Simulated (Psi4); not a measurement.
# GeO (SMILES [O]=[Ge]): TPSS/cc-pVTZ

Aim: the vertical ionisation energy of GeO at TPSS/cc-pVTZ, from 2 runs. 

The results are computed with Psi4 1.11.

7 further runs of the same task are left out: 6 that didn't finish, 1 set aside as unsound or not needed.

### 1 The system as given

The species is GeO (2 atoms), meant as a singlet with charge 0. SMILES: `[O]=[Ge]`. The coordinates come from a PBE0-D4/def2-TZVP relaxation.

Bond lengths: O1–Ge2 1.623 Å.

### 2 Energy and forces at TPSS/cc-pVTZ

The input, geo.xyz:

```xyz
2
GeO
O      0.000000     0.000000    -0.023040
Ge     0.000000     0.000000     1.599530
```

The input, job.py:

```python
import psi4

psi4.set_memory(2200000000)
psi4.set_num_threads(1)
psi4.core.set_output_file('geo.out', False)

with open('geo.xyz') as f:
    atoms = ''.join(f.readlines()[2:])
molecule = psi4.geometry('0 1\n' + atoms + 'symmetry c1')

options = {'basis': 'cc-pVTZ', 'puream': True, 'e_convergence': 1e-09, 'd_convergence': 1e-08, 'scf_type': 'pk', 'dft_radial_points': 99, 'dft_spherical_points': 590}
psi4.set_options(options)

E, wfn = psi4.gradient("TPSS", return_wfn=True)
psi4.oeprop(wfn, "MULLIKEN_CHARGES", "DIPOLE", "MAYER_INDICES", title="TPSS")
print('gradient / Eh bohr^-1')
print(E.np.round(6))
print(f'energy = {wfn.energy():.10f} Eh')
for k, v in sorted(psi4.core.scalar_variables().items()):
    print(f'{k:45s} {v:18.10f}')
```

Started as:

```sh
$ python job.py
```

geo.out:

```text
[...]
  Running in c1 symmetry.
[...]
  Nuclear repulsion =   83.490614230215044
[...]
  Multiplicity = 1
[...]
  Nalpha       = 20
  Nbeta        = 20
[...]
    Number of basis functions: 73
[...]
   @RKS iter   1: -2151.26401090797344   -2.37578e+00   2.71716e-02 DIIS/ADIIS
[...]
   @RKS iter  12: -2152.27964947709052   -5.91172e-12   4.07961e-09 DIIS
[...]
    Orbital Energies [Eh]
    ---------------------
    Doubly Occupied:
       1A   -397.748268     2A    -49.325554     3A    -43.863971
       4A    -43.863971     5A    -43.859689     6A    -18.876337
       7A     -6.054650     8A     -4.244955     9A     -4.244955
      10A     -4.233507    11A     -1.124908    12A     -1.121812
      13A     -1.121812    14A     -1.113830    15A     -1.113830
      16A     -0.850292    17A     -0.418314    18A     -0.279899
      19A     -0.279899    20A     -0.265675
[...]
  @RKS Final Energy: -2152.27964947709052
   => Energetics <=
    Nuclear Repulsion Energy =             83.4906142302150442
    One-Electron Energy =               -3164.1845193742065021
    Two-Electron Energy =                1015.9506105604732511
    DFT Exchange-Correlation Energy =     -87.5363548935722804
    Empirical Dispersion Energy =           0.0000000000000000
    VV10 Nonlocal Energy =                  0.0000000000000000
    Total Energy =                      -2152.2796494770905156
[...]
  -Total Gradient:
     Atom            X                  Y                   Z
    ------   -----------------  -----------------  -----------------
       1       -0.000000000000    -0.000000000000     0.015636953030
       2        0.000000000000     0.000000000002    -0.015636203497
[...]
 Multipole Moments:
 ------------------------------------------------------------------------------------
     Multipole            Electronic (a.u.)      Nuclear  (a.u.)        Total (a.u.)
 ------------------------------------------------------------------------------------
 L = 1.  Multiply by 2.5417464519 to convert [e a0] to [Debye]
 Dipole X            :         -0.0000000            0.0000000           -0.0000000
 Dipole Y            :          0.0000000            0.0000000            0.0000000
 Dipole Z            :          3.8471094           -2.7121121            1.1349974
 Magnitude           :                                                    1.1349974
[...]
  Mulliken Charges: (a.u.)
   Center  Symbol    Alpha    Beta     Spin     Total
       1     O     4.21882  4.21882  0.00000 -0.43764
       2    GE    15.78118 15.78118  0.00000  0.43764
   Total alpha = 20.00000, Total beta = 20.00000, Total charge =  0.00000
  Mayer Bond Indices:
[...]
```

The script printed:

```text
gradient / Eh bohr^-1
[[-0.       -0.        0.015637]
 [ 0.        0.       -0.015636]]
energy = -2152.2796494771 Eh
CURRENT ENERGY                                  -2152.2796494771
CURRENT REFERENCE ENERGY                        -2152.2796494771
DD SOLVATION ENERGY                                 0.0000000000
DFT FUNCTIONAL TOTAL ENERGY                     -2152.2796494771
DFT TOTAL ENERGY                                -2152.2796494771
DFT VV10 ENERGY                                     0.0000000000
DFT XC ENERGY                                     -87.5363548936
GRID ELECTRONS ALPHA                               20.0000001179
GRID ELECTRONS BETA                                20.0000001179
GRID ELECTRONS TOTAL                               40.0000002358
NUCLEAR REPULSION ENERGY                           83.4906142302
ONE-ELECTRON ENERGY                             -3164.1845193742
PCM POLARIZATION ENERGY                             0.0000000000
PE ENERGY                                           0.0000000000
SCF ITERATION ENERGY                            -2152.2796494771
SCF ITERATIONS                                     12.0000000000
SCF TOTAL ENERGY                                -2152.2796494771
TWO-ELECTRON ENERGY                              1015.9506105605
XC GRID RADIAL POINTS                              99.0000000000
XC GRID SPHERICAL POINTS                          590.0000000000
XC GRID TOTAL POINTS                           110500.0000000000
```

It took 2.6 min on 1 thread of Intel Xeon at 2.50GHz (Skylake/Cascade Lake), shared host; peak memory 1.6 GiB.

### 3 The doublet cation: a single-point energy at UTPSS/cc-pVTZ

The input, geo.in:

```
memory 2200 mb

molecule molecule1 {
  1 2
  O      0.00000000     0.00000000    -0.04353929
  Ge     0.00000000     0.00000000     3.02267363
  units bohr
  symmetry c1
}

set {
  basis cc-pVTZ
  reference uks
  puream true
  e_convergence 1e-09
  d_convergence 1e-08
  scf_type pk
  dft_radial_points 99
  dft_spherical_points 590
  maxiter 100
}

e, wfn = energy('tpss', return_wfn=True)
oeprop(wfn, 'WIBERG_LOWDIN_INDICES', 'DIPOLE', 'LOWDIN_CHARGES')
```

Started as:

```sh
$ psi4 -i geo.in -o geo.out -n 1
```

geo.out:

```text
[...]
  Running in c1 symmetry.
[...]
  Nuclear repulsion =   83.490614213444772
[...]
  Multiplicity = 2
[...]
  Nalpha       = 20
  Nbeta        = 19
[...]
    Number of basis functions: 73
[...]
   @UKS iter   1: -2150.97437388002618   -2.08615e+00   2.64281e-02 ADIIS/DIIS
[...]
   @UKS iter  15: -2151.87861636880780   -2.27374e-12   8.67142e-09 DIIS
[...]
   @S^2 Observed:                7.564358421E-01
[...]
    Orbital Energies [Eh]
    ---------------------
    Alpha Occupied:
       1A   -398.100061     2A    -49.673600     3A    -44.211759
       4A    -44.211759     5A    -44.209899     6A    -19.229801
       7A     -6.403386     8A     -4.591361     9A     -4.591361
      10A     -4.587023    11A     -1.478206    12A     -1.466036
      13A     -1.466036    14A     -1.463659    15A     -1.463659
      16A     -1.191736    17A     -0.754377    18A     -0.613509
      19A     -0.590879    20A     -0.590879
    Alpha Virtual:
      21A     -0.385362    22A     -0.385362    23A     -0.243318
      24A     -0.105002    25A     -0.041106    26A     -0.041106
[...]
  @UKS Final Energy: -2151.87861636880780
   => Energetics <=
    Nuclear Repulsion Energy =             83.4906142134447720
    One-Electron Energy =               -3150.5706701943340704
    Two-Electron Energy =                1002.4449884469681820
    DFT Exchange-Correlation Energy =     -87.2435488348866102
    Empirical Dispersion Energy =           0.0000000000000000
    VV10 Nonlocal Energy =                  0.0000000000000000
    Total Energy =                      -2151.8786163688077977
[...]
 Multipole Moments:
 ------------------------------------------------------------------------------------
     Multipole            Electronic (a.u.)      Nuclear  (a.u.)        Total (a.u.)
 ------------------------------------------------------------------------------------
 L = 1.  Multiply by 2.5417464519 to convert [e a0] to [Debye]
 Dipole X            :         -0.0000000            0.0000000           -0.0000000
 Dipole Y            :         -0.0000000            0.0000000           -0.0000000
 Dipole Z            :          3.8267063           -2.7121121            1.1145942
 Magnitude           :                                                    1.1145942
[...]
```

Wall time 77 s (1 thread of Intel Xeon at 2.50GHz (Skylake/Cascade Lake), shared host); peak memory 1.6 GiB.

### 4 Summary of results

At TPSS/cc-pVTZ:

```
                                          quantity           value
                         singlet GeO: total energy  -2152.27965 Eh
                        singlet GeO: dipole moment          2.88 D
                          singlet GeO: HOMO energy        -7.23 eV
                          singlet GeO: LUMO energy        -2.74 eV
                        singlet GeO: HOMO–LUMO gap         4.49 eV
             singlet GeO: largest force on an atom      0.804 eV/Å
                      doublet cation: total energy  -2151.87862 Eh
doublet cation: HOMO energy (highest over α and β)       -15.75 eV
 doublet cation: LUMO energy (lowest over α and β)       -14.60 eV
                              doublet cation: ⟨S²⟩           0.756
vertical ionisation energy (to the doublet cation)       10.913 eV
```

In words: Removing an electron at fixed nuclei costs 10.91 eV (252 kcal/mol). The largest force (singlet GeO) is 0.80 eV/Å: the shape isn't a stationary point for this species at this level. −ε(HOMO) before ionisation, 7.23 eV, is 3.68 eV below this ionisation energy.
